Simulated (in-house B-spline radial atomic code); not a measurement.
**Pt⁸⁺: excited configurations**

How much energy does it take to promote electrons of Pt⁸⁺ to other shells? Each configuration is solved by itself and compared with the reference.

Method: Dirac-Hartree-Fock, average of configuration, Fermi nucleus, basis-set limit. Code: in-house B-spline radial atomic code version 1.

## (1) What is computed

| Property | Result |
| --- | --- |
| element | platinum (Z = 78) |
| charge | +8 |
| electrons | 70 |
| configuration | [Xe] 4f14 5d2 |
| Hamiltonian | Dirac-Coulomb |
| nucleus | Fermi, rms radius 5.427 fm |

Outer shells as boxes (Hund's rule):

[Xe] 4f14 5d2
```
[Xe] core
4f [↑↓][↑↓][↑↓][↑↓][↑↓][↑↓][↑↓]
5d [↑ ][↑ ][  ][  ][  ]
```

The boxes draw the filling by Hund's rule, which heavy ions in jj coupling don't follow; these runs average over all states of the configuration.

Input settings:

```ini
Z = 78
electrons = 70.0
configuration = [Xe] 4f14 5d2
hamiltonian = dirac
method = hf
spin_polarised = False
nucleus = fermi
rms_radius = 5.427
mass_number = 195
atomic_mass = 194.964794325
speed_of_light = 137.035999084
```

The reference is known from an earlier run: -18419.085337 hartree in all. Up to eight levels, counted from the top:

| orbital | occupation | energy (eV) | <r> (bohr) |
| --- | --- | --- | --- |
| 4d5/2 | 6 | -465.66 | 0.4719 |
| 5s1/2 | 2 | -241.57 | 0.9364 |
| 4f5/2 | 6 | -219.88 | 0.5033 |
| 4f7/2 | 8 | -216.25 | 0.5100 |
| 5p1/2 | 2 | -199.24 | 0.9955 |
| 5p3/2 | 4 | -181.84 | 1.068 |
| 5d3/2 | 0.8 | -126.26 | 1.257 |
| 5d5/2 | 1.2 | -124.05 | 1.283 |

## (2) [Kr] 4d10 4f13 5s2 5p5 5d2 7d1 7g1

Changes to the settings of step 1:

```diff
@@ -2,3 +2,3 @@
 electrons = 70.0
-configuration = [Xe] 4f14 5d2
+configuration = [Kr] 4d10 4f13 5s2 5p5 5d2 7d1 7g1
 hamiltonian = dirac
```

The program writes no log. Results of the run, from its result record (rounded, main fields):

```text
{
  "status": "converged",
  "scf [iteration, energy, orbital gradient]": [
    [1, -18394.0597542, 0.86],
    [2, -18402.8045552, 0.569],
    [3, -18406.1943517, 0.0831],
    [4, -18406.2978336, 0.0287],
    [5, -18406.303601, 0.00884],
    [6, -18406.3043263, 0.00413],
    [7, -18406.3044911, 8.67e-05],
    [8, -18406.3044912, 2.7e-05],
    [9, -18406.3044912, 1.09e-06],
    [10, -18406.3044912, 6.2e-08]
  ],
  "energy [hartree]": {"total": -18406.3044912, "kinetic": 21044.6388425, "nuclear": -45843.262289, "coulomb": 6732.92585896, "exact_exchange": -340.606903748},
  "breit [hartree]": {"gaunt": 23.16411, "retardation": -2.455954, "frequency_dependence": -0.4369907},
  "qed [hartree]": {"self_energy": 17.19083, "uehling": -3.429696, "wichmann_kroll": 0.1471655},
  "recoil [hartree]": 0.03150351,
  "total_with_corrections [hartree]": -18372.0935222,
  "orbitals [hartree, bohr; first row names the columns]": [
    ["name", "occ", "eps", "<r>"],
    ["1s1/2", 2.0, -2906.3704, 0.01715],
    ["2s1/2", 2.0, -521.24065, 0.071659],
    ["2p1/2", 2.0, -498.80687, 0.059141],
    ["2p3/2", 4.0, -435.15868, 0.06753],
    ["3s1/2", 2.0, -129.87975, 0.18617],
    ["3p1/2", 2.0, -119.86673, 0.17669],
    ["3p3/2", 4.0, -105.67496, 0.19199],
    ["3d3/2", 4.0, -89.228821, 0.16768],
    ["3d5/2", 6.0, -86.200653, 0.17236],
    ["4s1/2", 2.0, -34.209667, 0.4137],
    ["4p1/2", 2.0, -29.911746, 0.41727],
    ["4p3/2", 4.0, -26.46449, 0.44882],
    ["4d3/2", 4.0, -19.413088, 0.45771],
    ["4d5/2", 6.0, -18.760401, 0.46831],
    ["4f5/2", 5.5714, -9.7469352, 0.49145],
    ["4f7/2", 7.4286, -9.6101197, 0.49749],
    ["5s1/2", 2.0, -10.074988, 0.91225],
    ["5p1/2", 1.6667, -8.5251125, 0.96309],
    ["5p3/2", 3.3333, -7.8324079, 1.0287],
    ["5d3/2", 0.8, -5.6475082, 1.1799],
    ["5d5/2", 1.2, -5.5491142, 1.2021],
    ["7d3/2", 0.4, -1.6761199, 3.8922],
    ["7d5/2", 0.6, -1.6606593, 3.929],
    ["7g7/2", 0.44444, -0.88326558, 6.4946],
    ["7g9/2", 0.55556, -0.88347637, 6.4928]
  ],
  "sum_r [bohr^k]": {"-1": 587.7759, "1": 37.94912, "2": 84.43928},
  "energy_minus_base [hartree]": 12.780846,
  "energy_minus_base_with_corrections [hartree]": 12.7807721
}
```

It took 2.1 s on 1 thread, shared host.

energy_minus_base is the energy less that of the reference run.

## (3) Run with [Kr] 4d10 4f14 5s2 5p4 5d2 5f2

Changes to the settings of step 2:

```diff
@@ -2,3 +2,3 @@
 electrons = 70.0
-configuration = [Kr] 4d10 4f13 5s2 5p5 5d2 7d1 7g1
+configuration = [Kr] 4d10 4f14 5s2 5p4 5d2 5f2
 hamiltonian = dirac
```

From the record:

```text
{
  "status": "converged",
  "scf [iteration, energy, orbital gradient]": [
    [1, -18400.9837502, 0.804],
    [2, -18406.8087902, 0.52],
    [3, -18410.435899, 0.0602],
    [4, -18410.5067874, 0.0175],
    [5, -18410.5130526, 0.004],
    [6, -18410.5133494, 0.00211],
    [7, -18410.513404, 0.000169],
    [8, -18410.5134044, 5.16e-06],
    [9, -18410.5134044, 2e-06],
    [10, -18410.5134044, 8.52e-08]
  ],
  "energy [hartree]": {"total": -18410.5134044, "kinetic": 21046.996345, "nuclear": -45923.1354123, "coulomb": 6807.84794718, "exact_exchange": -342.222284327},
  "breit [hartree]": {"gaunt": 23.14423, "retardation": -2.452682, "frequency_dependence": -0.4362606},
  "qed [hartree]": {"self_energy": 17.18749, "uehling": -3.429352, "wichmann_kroll": 0.1471497},
  "recoil [hartree]": 0.03149087,
  "total_with_corrections [hartree]": -18376.3213352,
  "orbitals [hartree, bohr; first row names the columns]": [
    ["name", "occ", "eps", "<r>"],
    ["1s1/2", 2.0, -2905.3214, 0.01715],
    ["2s1/2", 2.0, -520.10461, 0.071654],
    ["2p1/2", 2.0, -497.68669, 0.059137],
    ["2p3/2", 4.0, -434.02639, 0.067525],
    ["3s1/2", 2.0, -128.65497, 0.18617],
    ["3p1/2", 2.0, -118.6464, 0.17669],
    ["3p3/2", 4.0, -104.45225, 0.192],
    ["3d3/2", 4.0, -88.022071, 0.16768],
    ["3d5/2", 6.0, -84.991492, 0.17238],
    ["4s1/2", 2.0, -33.083416, 0.41484],
    ["4p1/2", 2.0, -28.79351, 0.41866],
    ["4p3/2", 4.0, -25.37332, 0.45057],
    ["4d3/2", 4.0, -18.353981, 0.46026],
    ["4d5/2", 6.0, -17.708996, 0.47111],
    ["4f5/2", 6.0, -8.672381, 0.49983],
    ["4f7/2", 8.0, -8.5391351, 0.5063],
    ["5s1/2", 2.0, -9.201, 0.92401],
    ["5p1/2", 1.3333, -7.7411275, 0.97917],
    ["5p3/2", 2.6667, -7.0829285, 1.0477],
    ["5d3/2", 0.8, -4.9491071, 1.2229],
    ["5d5/2", 1.2, -4.8582907, 1.2467],
    ["5f5/2", 0.85714, -2.7259992, 1.811],
    ["5f7/2", 1.1429, -2.7180209, 1.8204]
  ],
  "sum_r [bohr^k]": {"-1": 588.7999, "1": 31.00572, "2": 26.69548},
  "energy_minus_base [hartree]": 8.57193285,
  "energy_minus_base_with_corrections [hartree]": 8.55295916
}
```

Wall time 1.6 s (1 thread, shared host).

## (4) All configurations in order

| net move | configuration | energy above the reference (eV) | with Breit, QED, recoil (eV) | largest <r> (bohr) |
| --- | --- | --- | --- | --- |
| 2×5p → 2×5f | [Kr] 4d10 4f14 5s2 5p4 5d2 5f2 | 233.25 | 232.74 | 1.82 |
| 4f, 5p → 7d, 7g | [Kr] 4d10 4f13 5s2 5p5 5d2 7d1 7g1 | 347.78 | 347.78 | 6.49 |

At the bottom stands 2×5p → 2×5f (233.25 eV), at the top 4f, 5p → 7d, 7g (347.78 eV). Koopmans' estimate of the ionisation threshold is 124.05 eV; 2 configurations exceed it by over 2 % and could autoionise. Two partly filled shells share a symmetry and can mix in the average, which may lower the energy, for: 4f, 5p → 7d, 7g. These are averages over configurations, without correlation, not spectroscopic levels.
